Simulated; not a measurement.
# SiC: a response run at many settings

The task, for SiC: vary one setting at a time.

Method: DFT PBE, scalar-relativistic, plane waves, PAW.

**1. The starting structure**

It takes space group Pm-3m (No. 221, cubic). Conventional cell: a = 2.638 Å, b = 2.638 Å, c = 2.638 Å, α = 90.00°, β = 90.00°, γ = 90.00°. Around C (site symmetry m-3m) lie 8 Si at 2.28 Å. Si (site symmetry m-3m) is surrounded by 8 C at 2.28 Å.

Structure file:

```
CELL_PARAMETERS angstrom
2.63820 0.00000 0.00000
0.00000 2.63820 0.00000
0.00000 0.00000 2.63820
ATOMIC_POSITIONS crystal
C 0.00000 0.00000 0.00000
Si 0.50000 0.50000 0.50000
```

This is a trial structure built by rule; it need not be a known or stable form of this composition.

This is a trial structure, the caesium chloride prototype, and another one may lie lower.

**2. The reference run: phonons at Γ**

Contents of input.yaml:

```yaml
crystal:
  lattice:
    - [2.6382, 0.0, 0.0]
    - [0.0, 2.6382, 0.0]
    - [0.0, 0.0, 2.6382]
  atoms:
    - { symbol: C, position: [0.0, 0.0, 0.0] }
    - { symbol: Si, position: [0.5, 0.5, 0.5] }
basis:
  ecutwfc: 420
kpoints:
  mp_grid: { grid: [16, 16, 16] }
hamiltonian:
  xc: pbe
scf:
  occupations: { method: fermi_dirac, width: 0.15 }
output:
  eigenvalues: true
phonons:
  method: dfpt
```

Command:

```
dft run input.yaml --threads 1 --pin off --max-ram 1228MiB --backend cpu --events-out ev --progress --plain --runs-dir out
```

Log:

```text
Warning: RAYON_NUM_THREADS=1 ignored (pool sized by the plan → 1); use --threads N
Engine: dft, aarch64-unknown-linux-gnu
Pseudopotentials: kind: paw
Pseudopotential: C, paw, valence charge 4, recommended cutoff 420 eV (normal), C.paw
Pseudopotential: Si, paw, valence charge 4, recommended cutoff 420 eV (normal), Si.paw
Functional definition: PBE
  parameter kappa = 0.804
  parameter beta = 0.06672455060314922
  exchange = pbe_x(kappa = kappa, mu = beta*pi^2/3)
  correlation = pbe_c(beta = beta)
Crystal: 2 atoms, lattice volume = 18.362 Å³
Basis set: ecut = 420 eV, 365 PW (Γ), exchange–correlation on 36×36×36 points (8 copies of the dense FFT grid, shifted against one another)
Bands: 8, of which v1, the nominal top of the filled ones, is band 4 counted from 1 (3 counted from 0)
Symmetry: 48 space group operations
k-points: 405 of 4096 (irreducible under 8 space group operations, time reversal used)
Non-local potential: C, projectors of the file, l = 0: 2, l = 1: 2, l = 2: 1
Non-local potential: Si, projectors of the file, l = 0: 2, l = 1: 2, l = 2: 2
PAW form: soft (Blöchl's): semilocal exchange-correlation on the pseudo side does not see the compensation charge
PAW one-centre angular grid: C, 110 points (default); XC on 64 Gauss nodes
PAW one-centre angular grid: Si, 110 points (default); XC on 64 Gauss nodes
Initial density: superposition of atomic densities (neutral atoms: chi_scale 0, normalization atom), corrected by the library's trained network
Initial wavefunctions: pseudopotential atomic-orbital guess
Functional: x = pbe(κ = 0.804, μ = 0.2195149727645171), c = pbe(β = 0.06672455060314922)
SCF iter   1: F=—  HF=-883.053702 eV  |F-HF|=—  |Δ(HF+E_count)|=         —  Δρ=1.41e-2  dr2=4.87e-2  ethr=1.77e-3  ⟨swp⟩=5.2  Hψ=53514  notcnv=0  defer=25
automatic band count: the SCF goes on with 12 bands, as 8 were too few: the levels above may hold too much charge
preconditioner: auto → none  [metal: Δε(μ)=0.075 eV  Ē_g=17.631 eV  σ=0.150 eV  W_gap=0.12  n_scr=0 (ndim 8)  ℏωp=24.5 eV  f_vac=0.000  D(μ)=0.83/eV (n_scr^D=6)]
SCF iter   2: F=—  HF=-883.043262 eV  |F-HF|=—  |Δ(HF+E_count)|=   1.04e-2  Δρ=6.67e-3  dr2=1.07e-2  ethr=6.09e-4  ⟨swp⟩=1.0  Hψ=8102  notcnv=0  defer=32
SCF iter   3: F=—  HF=-883.040607 eV  |F-HF|=—  |Δ(HF+E_count)|=   2.65e-3  Δρ=4.19e-4  dr2=7.99e-6  ethr=1.34e-4  ⟨swp⟩=1.3  Hψ=4442  notcnv=0  defer=32
SCF iter   4: F=—  HF=-883.040616 eV  |F-HF|=—  |Δ(HF+E_count)|=   8.35e-6  Δρ=6.34e-5  dr2=7.51e-7  ethr=9.99e-8  ⟨swp⟩=2.3  Hψ=5868  notcnv=0  defer=32
SCF iter   5: F=—  HF=-883.040616 eV  |F-HF|=—  |Δ(HF+E_count)|=   1.40e-7  Δρ=7.18e-6  dr2=5.91e-9  ethr=9.38e-9  ⟨swp⟩=1.4  Hψ=4585  notcnv=0  defer=32
SCF iter   6: F=-883.040616 eV  HF=-883.040616 eV  |F-HF|=2.27e-12  |Δ(HF+E_count)|=  7.75e-11  Δρ=3.26e-7  dr2=8.15e-12  ethr=1.00e-12  ⟨swp⟩=8.0  Hψ=23858  notcnv=0
SCF 1 converged in 6 iterations: F = -883.040616 eV  dr2 = 8.15e-12
DFPT response loops at Γ: preconditioner auto → Kerker (q_TF=auto, 2.375 Å⁻¹) (partly filled bands, converged f_vac=0.000); β = 1.00, the filter's whole step (`scf.mixing.beta` (0.50) is not read by the response loops under this deck's `scf.mixing.preconditioner`; to damp them name `kerker` or `kerker_dos`, under which they read `scf.mixing.beta`, and type it under 1.00, their step now; both keys bind the ground state too); Broyden in place of MSR1
SCF converged after 6 iterations
Free energy (F): -883.040616 eV
Harris-Foulkes:  -883.040616 eV  (|F-HF|=2.27e-12)
Internal energy: -882.978151 eV  (E = F + TS)
E sigma→0 (E₀):  -883.009383 eV
Entropy (-TS):   -0.062465 eV (-31.233 meV/atom)
Fermi energy:    12.794973 eV
--- Per-component energies (eV) ---
  E_band       = 48.848718
  E_kinetic    = 128.253357
  E_local      = -45.133995  (includes V_loc(G=0)·N_el)
  E_nonlocal   = 51.857405
  E_hartree    = 14.471180
  E_xc         = -104.378871
  E_vxc        = -107.941052  (∫ρ·V_xc dr)
  E_paw        = -610.232535  (= ΣΔE_a)
  E_vpaw       = -7.129373  (= ΣTr[D̂ρ^β])
  E_aug_tail   = 0.000009  (compensation charges beyond the density's cutoff)
  E_ewald      = -317.814701
  E_smearing   = -0.062465  (= −TS)
  E_closure    = 0.000000  (closes the sum)
  Σ components = -883.040616   (vs F -883.040616, Δ=0.00e0)
--- Band table (eV; the first three rows and the last of 405) ---
  k-point 0: bands = ["-4.7759", "11.6685", "11.6685", "11.6685", "14.3214", "17.7413", "17.7413", "25.5614", "25.5614", "25.5614", "32.8526", "32.8526"]
  k-point 1: bands = ["-4.7004", "10.8703", "11.7232", "11.7232", "14.6529", "17.8169", "18.2770", "25.3675", "25.3675", "25.5007", "32.7178", "32.7178"]
  k-point 2: bands = ["-4.4743", "9.3092", "11.8849", "11.8849", "15.0949", "18.0425", "19.5164", "24.8130", "24.8130", "25.4298", "32.4479", "32.4479"]
  k-point 404: bands = ["5.7608", "8.3845", "8.3845", "8.3845", "11.2375", "11.2375", "11.2375", "13.5200", "32.2845", "32.2845", "32.2845", "40.9553"]
--- Phonons (Γ-DFPT): 2 representative perturbations + reference, on 405 of 4096 k-points (Σ response iterations 5) ---
  k mesh reduced under 8 symmetry operations, with k and −k counted as one. Each operation leaves every solved perturbation unchanged. A smaller set is not used because it would not reduce the number of displacements times k-points to solve
  ASR residual: 3.271e-4 → 0.000e0 eV/Å²; symmetrization residual: 2.438e-7 eV/Å²
  ASR residual per site (eV/Å²): 3.27e-4 4.93e-5
  Γ frequencies (cm⁻¹): -347.64 -347.64 -347.64 0.00 0.00 0.00
  non-analytic LO–TO correction: not included (Born effective charges unavailable; polar crystals: no LO–TO splitting at Γ)
```

It took 27 s on 1 thread of an Arm CPU, shared host; peak memory 0.48 GiB.

The optical modes at Γ, the three translations left out (i: imaginary):

```tsv
cm⁻¹	THz	modes
348i	10.42i	3
```

**3. Trial: cutoff 800 eV**

Edit input.yaml of step 2 so:

```diff
@@ -9,3 +9,3 @@
 basis:
-  ecutwfc: 420
+  ecutwfc: 800
 kpoints:
```

Command:

```
dft run input.yaml --threads 1 --pin off --max-ram 1228MiB --backend cpu --events-out ev --progress --plain --runs-dir out
```

Log:

```text
[... 31 lines left out ...]
SCF 1 converged in 6 iterations: F = -883.043760 eV  dr2 = 7.72e-12
DFPT response loops at Γ: preconditioner auto → Kerker (q_TF=auto, 2.375 Å⁻¹) (partly filled bands, converged f_vac=0.000); β = 1.00, the filter's whole step (`scf.mixing.beta` (0.50) is not read by the response loops under this deck's `scf.mixing.preconditioner`; to damp them name `kerker` or `kerker_dos`, under which they read `scf.mixing.beta`, and type it under 1.00, their step now; both keys bind the ground state too); Broyden in place of MSR1
SCF converged after 6 iterations
Free energy (F): -883.043760 eV
Harris-Foulkes:  -883.043760 eV  (|F-HF|=5.46e-12)
Internal energy: -882.981287 eV  (E = F + TS)
E sigma→0 (E₀):  -883.012523 eV
Entropy (-TS):   -0.062473 eV (-31.236 meV/atom)
Fermi energy:    12.794637 eV
--- Per-component energies (eV) ---
  E_band       = 48.849697
  E_kinetic    = 128.229477
  E_local      = -45.151528  (includes V_loc(G=0)·N_el)
  E_nonlocal   = 51.896690
  E_hartree    = 14.473824
  E_xc         = -104.371066
  E_vxc        = -107.930506  (∫ρ·V_xc dr)
  E_paw        = -610.243985  (= ΣΔE_a)
  E_vpaw       = -7.142091  (= ΣTr[D̂ρ^β])
  E_aug_tail   = 0.000001  (compensation charges beyond the density's cutoff)
  E_ewald      = -317.814701
  E_smearing   = -0.062473  (= −TS)
  E_closure    = 0.000000  (closes the sum)
  Σ components = -883.043760   (vs F -883.043760, Δ=0.00e0)
--- Band table (eV; the first three rows and the last of 405) ---
  k-point 0: bands = ["-4.7755", "11.6681", "11.6681", "11.6681", "14.3227", "17.7410", "17.7410", "25.5602", "25.5602", "25.5602", "32.8502", "32.8502"]
  k-point 1: bands = ["-4.7000", "10.8702", "11.7229", "11.7229", "14.6539", "17.8166", "18.2766", "25.3663", "25.3663", "25.4995", "32.7154", "32.7154"]
  k-point 2: bands = ["-4.4740", "9.3093", "11.8844", "11.8844", "15.0958", "18.0420", "19.5158", "24.8116", "24.8116", "25.4283", "32.4459", "32.4459"]
  k-point 404: bands = ["5.7621", "8.3844", "8.3844", "8.3844", "11.2374", "11.2374", "11.2374", "13.5201", "32.2826", "32.2826", "32.2826", "40.9499"]
--- Phonons (Γ-DFPT): 2 representative perturbations + reference, on 405 of 4096 k-points (Σ response iterations 5) ---
  k mesh reduced under 8 symmetry operations, with k and −k counted as one. Each operation leaves every solved perturbation unchanged. A smaller set is not used because it would not reduce the number of displacements times k-points to solve
  ASR residual: 2.829e-4 → 0.000e0 eV/Å²; symmetrization residual: 3.159e-7 eV/Å²
  ASR residual per site (eV/Å²): 2.83e-4 4.04e-5
  Γ frequencies (cm⁻¹): -347.50 -347.50 -347.50 0.00 0.00 0.00
  non-analytic LO–TO correction: not included (Born effective charges unavailable; polar crystals: no LO–TO splitting at Γ)
```

It took 70 s on 1 thread of an Arm CPU, shared host; peak memory 0.71 GiB.

**4. Trial: occupations gaussian, width 0.3 eV**

Edit input.yaml of step 3 so:

```diff
@@ -9,3 +9,3 @@
 basis:
-  ecutwfc: 800
+  ecutwfc: 420
 kpoints:
@@ -15,3 +15,3 @@
 scf:
-  occupations: { method: fermi_dirac, width: 0.15 }
+  occupations: { method: gaussian, width: 0.3 }
 output:
```

Command:

```
dft run input.yaml --threads 1 --pin off --max-ram 1228MiB --backend cpu --events-out ev --progress --plain --runs-dir out
```

Log:

```text
Warning: RAYON_NUM_THREADS=1 ignored (pool sized by the plan → 1); use --threads N
Engine: dft, aarch64-unknown-linux-gnu
Pseudopotentials: kind: paw
Pseudopotential: C, paw, valence charge 4, recommended cutoff 420 eV (normal), C.paw
Pseudopotential: Si, paw, valence charge 4, recommended cutoff 420 eV (normal), Si.paw
Functional definition: PBE
  parameter kappa = 0.804
  parameter beta = 0.06672455060314922
  exchange = pbe_x(kappa = kappa, mu = beta*pi^2/3)
  correlation = pbe_c(beta = beta)
Crystal: 2 atoms, lattice volume = 18.362 Å³
Basis set: ecut = 420 eV, 365 PW (Γ), exchange–correlation on 36×36×36 points (8 copies of the dense FFT grid, shifted against one another)
Bands: 8, of which v1, the nominal top of the filled ones, is band 4 counted from 1 (3 counted from 0)
Symmetry: 48 space group operations
k-points: 405 of 4096 (irreducible under 8 space group operations, time reversal used)
Non-local potential: C, projectors of the file, l = 0: 2, l = 1: 2, l = 2: 1
Non-local potential: Si, projectors of the file, l = 0: 2, l = 1: 2, l = 2: 2
PAW form: soft (Blöchl's): semilocal exchange-correlation on the pseudo side does not see the compensation charge
PAW one-centre angular grid: C, 110 points (default); XC on 64 Gauss nodes
PAW one-centre angular grid: Si, 110 points (default); XC on 64 Gauss nodes
Initial density: superposition of atomic densities (neutral atoms: chi_scale 0, normalization atom), corrected by the library's trained network
Initial wavefunctions: pseudopotential atomic-orbital guess
Functional: x = pbe(κ = 0.804, μ = 0.2195149727645171), c = pbe(β = 0.06672455060314922)
SCF iter   1: F=—  HF=-883.041675 eV  |F-HF|=—  |Δ(HF+E_count)|=         —  Δρ=1.42e-2  dr2=4.95e-2  ethr=1.77e-3  ⟨swp⟩=5.2  Hψ=53434  notcnv=0  defer=7
automatic band count: the SCF goes on with 12 bands, as 8 were too few: the levels above may hold too much charge
preconditioner: auto → none  [metal: Δε(μ)=0.075 eV  Ē_g=17.631 eV  σ=0.300 eV  W_gap=0.14  n_scr=0 (ndim 8)  ℏωp=24.5 eV  f_vac=0.000  D(μ)=0.84/eV (n_scr^D=6)]
SCF iter   2: F=—  HF=-883.031080 eV  |F-HF|=—  |Δ(HF+E_count)|=   1.06e-2  Δρ=6.73e-3  dr2=1.09e-2  ethr=6.19e-4  ⟨swp⟩=1.0  Hψ=8100  notcnv=0  defer=7
SCF iter   3: F=—  HF=-883.028377 eV  |F-HF|=—  |Δ(HF+E_count)|=   2.70e-3  Δρ=4.22e-4  dr2=8.07e-6  ethr=1.36e-4  ⟨swp⟩=1.5  Hψ=4360  notcnv=0  defer=7
SCF iter   4: F=—  HF=-883.028386 eV  |F-HF|=—  |Δ(HF+E_count)|=   9.57e-6  Δρ=6.31e-5  dr2=7.20e-7  ethr=1.01e-7  ⟨swp⟩=2.4  Hψ=5535  notcnv=0  defer=7
SCF iter   5: F=—  HF=-883.028385 eV  |F-HF|=—  |Δ(HF+E_count)|=   1.09e-6  Δρ=7.28e-6  dr2=6.36e-9  ethr=9.00e-9  ⟨swp⟩=1.6  Hψ=4469  notcnv=0  defer=7
SCF iter   6: F=-883.028385 eV  HF=-883.028385 eV  |F-HF|=1.82e-12  |Δ(HF+E_count)|=  2.20e-10  Δρ=3.13e-7  dr2=7.68e-12  ethr=1.00e-12  ⟨swp⟩=7.9  Hψ=24751  notcnv=0
SCF 1 converged in 6 iterations: F = -883.028385 eV  dr2 = 7.68e-12
DFPT response loops at Γ: preconditioner auto → Kerker (q_TF=auto, 2.375 Å⁻¹) (partly filled bands, converged f_vac=0.000); β = 1.00, the filter's whole step (`scf.mixing.beta` (0.50) is not read by the response loops under this deck's `scf.mixing.preconditioner`; to damp them name `kerker` or `kerker_dos`, under which they read `scf.mixing.beta`, and type it under 1.00, their step now; both keys bind the ground state too); Broyden in place of MSR1
SCF converged after 6 iterations
Free energy (F): -883.028385 eV
Harris-Foulkes:  -883.028385 eV  (|F-HF|=1.82e-12)
Internal energy: -882.990133 eV  (E = F + TS)
E sigma→0 (E₀):  -883.009259 eV
Entropy (-TS):   -0.038252 eV (-19.126 meV/atom)
Fermi energy:    12.794185 eV
--- Per-component energies (eV) ---
  E_band       = 48.832582
  E_kinetic    = 128.232227
  E_local      = -45.123863  (includes V_loc(G=0)·N_el)
  E_nonlocal   = 51.860337
  E_hartree    = 14.466672
  E_xc         = -104.380048
  E_vxc        = -107.942392  (∫ρ·V_xc dr)
  E_paw        = -610.230766  (= ΣΔE_a)
  E_vpaw       = -7.127086  (= ΣTr[D̂ρ^β])
  E_aug_tail   = 0.000009  (compensation charges beyond the density's cutoff)
  E_ewald      = -317.814701
  E_smearing   = -0.038252  (= −TS)
  E_closure    = 0.000000  (closes the sum)
  Σ components = -883.028385   (vs F -883.028385, Δ=0.00e0)
--- Band table (eV; the first three rows and the last of 405) ---
  k-point 0: bands = ["-4.7762", "11.6676", "11.6676", "11.6676", "14.3208", "17.7415", "17.7415", "25.5610", "25.5610", "25.5610", "32.8529", "32.8529"]
  k-point 1: bands = ["-4.7007", "10.8696", "11.7224", "11.7224", "14.6523", "17.8171", "18.2771", "25.3672", "25.3672", "25.5004", "32.7180", "32.7180"]
  k-point 2: bands = ["-4.4747", "9.3086", "11.8840", "11.8840", "15.0943", "18.0427", "19.5161", "24.8128", "24.8128", "25.4296", "32.4481", "32.4481"]
  k-point 404: bands = ["5.7594", "8.3837", "8.3837", "8.3837", "11.2379", "11.2379", "11.2379", "13.5206", "32.2836", "32.2836", "32.2836", "40.9560"]
--- Phonons (Γ-DFPT): 2 representative perturbations + reference, on 405 of 4096 k-points (Σ response iterations 5) ---
  k mesh reduced under 8 symmetry operations, with k and −k counted as one. Each operation leaves every solved perturbation unchanged. A smaller set is not used because it would not reduce the number of displacements times k-points to solve
  ASR residual: 1.390e-4 → 0.000e0 eV/Å²; symmetrization residual: 8.559e-7 eV/Å²
  ASR residual per site (eV/Å²): 1.39e-4 6.12e-5
  Γ frequencies (cm⁻¹): -348.48 -348.48 -348.48 0.00 0.00 0.00
  non-analytic LO–TO correction: not included (Born effective charges unavailable; polar crystals: no LO–TO splitting at Γ)
```

Wall time 27 s (1 thread of an Arm CPU, shared host); peak memory 0.48 GiB.

**5. Trial: finite displacements of 0.1 Å in the cell itself**

Edit input.yaml of step 4 so:

```diff
@@ -15,3 +15,3 @@
 scf:
-  occupations: { method: gaussian, width: 0.3 }
+  occupations: { method: fermi_dirac, width: 0.15 }
 output:
@@ -19,2 +19,5 @@
 phonons:
-  method: dfpt
+  method: fd
+  amplitude: 0.1
+  supercell: [1, 1, 1]
+  dielectric: false
```

Command:

```
dft run input.yaml --threads 1 --pin off --max-ram 1228MiB --backend cpu --events-out ev --progress --plain --runs-dir out
```

Log:

```text
[... 81 lines left out ...]
SCF 6 converged in 6 iterations: F = -883.041784 eV  dr2 = 1.49e-12
the harmonic batch's force constants are those of the typed 0.1 Å and are borne out by those of 0.025 Å (scf.occupations.method, Limitations); of what is allowed (1 % of a squared frequency or a pattern's product, and what the solves leave) the two part by 0.54
SCF converged after 6 iterations
Free energy (F): -883.040616 eV
Harris-Foulkes:  -883.040616 eV  (|F-HF|=2.27e-12)
Internal energy: -882.978151 eV  (E = F + TS)
E sigma→0 (E₀):  -883.009383 eV
Entropy (-TS):   -0.062465 eV (-31.233 meV/atom)
Fermi energy:    12.794972 eV
--- Per-component energies (eV) ---
  E_band       = 48.848716
  E_kinetic    = 128.253359
  E_local      = -45.133999  (includes V_loc(G=0)·N_el)
  E_nonlocal   = 51.857405
  E_hartree    = 14.471182
  E_xc         = -104.378871
  E_vxc        = -107.941053  (∫ρ·V_xc dr)
  E_paw        = -610.232535  (= ΣΔE_a)
  E_vpaw       = -7.129374  (= ΣTr[D̂ρ^β])
  E_aug_tail   = 0.000009  (compensation charges beyond the density's cutoff)
  E_ewald      = -317.814701
  E_smearing   = -0.062465  (= −TS)
  E_closure    = 0.000000  (closes the sum)
  Σ components = -883.040616   (vs F -883.040616, Δ=0.00e0)
--- Forces (eV/Å), atoms counted from 1 ---
  atom   1  C     -0.00000000    -0.00000000    -0.00000000
  atom   2  Si     0.00000000     0.00000000    -0.00000000
  max |Σ_I F_I| component: 6.57e-32 eV/Å
--- Band table (eV; the first three rows and the last of 165) ---
  k-point 0: bands = ["-4.7759", "11.6685", "11.6685", "11.6685", "14.3214", "17.7413", "17.7413", "25.5614", "25.5614", "25.5614", "32.8526", "32.8526"]
  k-point 1: bands = ["-4.7004", "10.8703", "11.7232", "11.7232", "14.6529", "17.8169", "18.2770", "25.3675", "25.3675", "25.5007", "32.7178", "32.7178"]
  k-point 2: bands = ["-4.4743", "9.3092", "11.8849", "11.8849", "15.0949", "18.0425", "19.5164", "24.8130", "24.8130", "25.4298", "32.4479", "32.4479"]
  k-point 164: bands = ["5.7608", "8.3845", "8.3845", "8.3845", "11.2375", "11.2375", "11.2375", "13.5200", "32.2845", "32.2845", "32.2845", "40.9553"]
--- Phonons: 2 displaced members + reference (amplitude 0.1 Å, Σ member SCF iterations 12) ---
  symmetry images taken by strict's conditions (phonons.symmetry_images: auto; settled by no image being taken that strict refuses)
  ASR residual: 2.503e-5 → 0.000e0 eV/Å²; symmetrization residual: 1.960e-5 eV/Å²
  largest component of a force at the reference: 3.3e-32 eV/Å
  ASR residual per site (eV/Å²): 2.50e-5 6.40e-6
  Γ frequencies (cm⁻¹): -346.62 -346.62 -346.62 0.00 0.00 0.00
  density of states and harmonic sums: on the 23×23×23 q-mesh, interpolated from the force constants of a 1×1×1 supercell (no non-analytic term)
  largest difference from the sums on the solved wave vectors: F 0.00e0 eV, S 0.00e0 and C_V 0.00e0 eV/K
  zero-point energy: -0.000000 eV/cell   skipped modes (ω ≤ 0): 2184, of them read as no rigid motion or as one in doubt: 2181 (6.000e0 modes/cell left out, lowest -346.62 cm⁻¹)   left out of the sums: 1.00e0 of the cell's modes: C_V's classical limit lies that fraction below 3 k_B per atom; for a crystal, a wire or a layer, F and S can be off by more, and a phonons.interpolated_qmesh denser along its periods is the remedy for the sampling
```

It took 53 s on 1 thread of an Arm CPU, shared host; peak memory 0.4 GiB.

**6. Changed: finite displacements without a supercell**

Edit input.yaml of step 5 so:

```diff
@@ -16,2 +16,3 @@
   occupations: { method: fermi_dirac, width: 0.15 }
+  max_iter: 50
 output:
@@ -20,4 +21,3 @@
   method: fd
-  amplitude: 0.1
-  supercell: [1, 1, 1]
+  amplitude: 0.01
   dielectric: false
```

Command:

```
dft run input.yaml --threads 1 --pin off --max-ram 1228MiB --backend cpu --events-out ev --progress --plain --runs-dir out
```

Log:

```text
Error: invalid value for `phonons.supercell`: required by the finite-displacement method on a deck with neither qmesh nor qpoints — the diagonal repeat sets the real-space truncation of the force constants; set supercell: [n1, n2, n3], or qmesh: [n1, n2, n3] to solve the wavevectors of that mesh each in its own smallest supercell, or method: dfpt for the supercell-free response
```

Run time: 0.01 s. Hardware: 1 thread, shared host; peak memory 0.05 GiB.

The program refused the input.

[end of part 1 of 2]
